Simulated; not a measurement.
# TaS2: the cost of one run

Computed with an electronic-structure code (DFT PBE+D3(BJ), scalar-relativistic, plane waves, PAW, unless a step names another level, unless a step's input says otherwise).

**1. Starting point**

It takes space group P3m1 (No. 156, trigonal). The conventional cell has a = 3.338 Å, b = 3.338 Å, c = 41.460 Å, α = 90.00°, β = 90.00°, γ = 120.00°. Ta (site symmetry 3m) is surrounded by 6 S at 2.47 Å. Around S (site symmetry 3m) lie 3 Ta at 2.47 Å.

As a file:

```cif
data_structure
_symmetry_space_group_name_H-M 'P 1'
_symmetry_Int_Tables_number 1
_cell_length_a 3.3376
_cell_length_b 3.3376
_cell_length_c 41.4600
_cell_angle_alpha 90.000
_cell_angle_beta 90.000
_cell_angle_gamma 120.000
_cell_volume 399.98
loop_
_atom_site_label
_atom_site_type_symbol
_atom_site_fract_x
_atom_site_fract_y
_atom_site_fract_z
_atom_site_occupancy
Ta1 Ta 0.00000 0.00000 0.20629 1
Ta2 Ta 0.33333 0.66667 0.34844 1
S1 S 0.33333 0.66667 0.16901 1
S2 S 0.66667 0.33333 0.24344 1
S3 S 0.00000 0.00000 0.31134 1
S4 S 0.66667 0.33333 0.38574 1
```

It is the end of an earlier relaxation with the same method, from a generated guess; it needn't be the stable form of this composition. At a tolerance of 0.05 Å it has layer group p3m1 (No. 69); it has 1.61 Å²/atom, an uncorrected energy of -1.02 eV/atom over the elements.

It is a sheet, periodic along a and b, with vacuum along c; volumes and pressures of the box carry no meaning, and space groups named for it are those of the box.

**2. Electronic structure at the relaxed geometry**

Contents of input.yaml:

```yaml
crystal:
  lattice:
    - [3.3376186299, 0.0, 0.0]
    - [-1.668809315, 2.8904625216, 0.0]
    - [0.0, 0.0, 41.45999984]
  atoms:
    - { symbol: Ta, position: [0.0, 0.0, 0.2062906803] }
    - { symbol: Ta, position: [0.3333333333, 0.6666666667, 0.3484425139] }
    - { symbol: S, position: [0.3333333333, 0.6666666667, 0.1690069715] }
    - { symbol: S, position: [0.6666666667, 0.3333333333, 0.2434363279] }
    - { symbol: S, position: [0.0, 0.0, 0.3113402275] }
    - { symbol: S, position: [0.6666666667, 0.3333333333, 0.3857379886] }
  periodic: [true, true, false]
basis:
  ecutwfc: 420
kpoints:
  mp_grid: { grid: [12, 12, 1] }
  band_path:
    path:
      - [0.0, 0.0, 0.0]
      - [0.5, 0.0, 0.0]
      - [0.33333333, 0.33333333, 0.0]
      - [0.0, 0.0, 0.0]
    npoints: 14
hamiltonian:
  xc: pbe
  dispersion: d3bj
scf:
  occupations: { method: gaussian, width: 0.1 }
  n_extra_bands: 15
output:
  forces: true
  stress: true
  eigenvalues: true
  populations: true
  dos: { projected: true, de: 0.02, nscf_kmesh: { grid: [15, 15, 1] } }
  bader: true
  write_density: true
  write_potential: true
  elf: true
  volumetric_format: npy
```

Run with:

```console
> dft run input.yaml --threads 1 --pin off --max-ram 2560MiB --backend cpu --events-out ev --progress --plain --runs-dir out
```

**Question.** How long does this run take on 1 thread of Arm Neoverse V2, shared host, and how much memory does it need?

About 2.7 min, with a peak of 0.75 GiB.
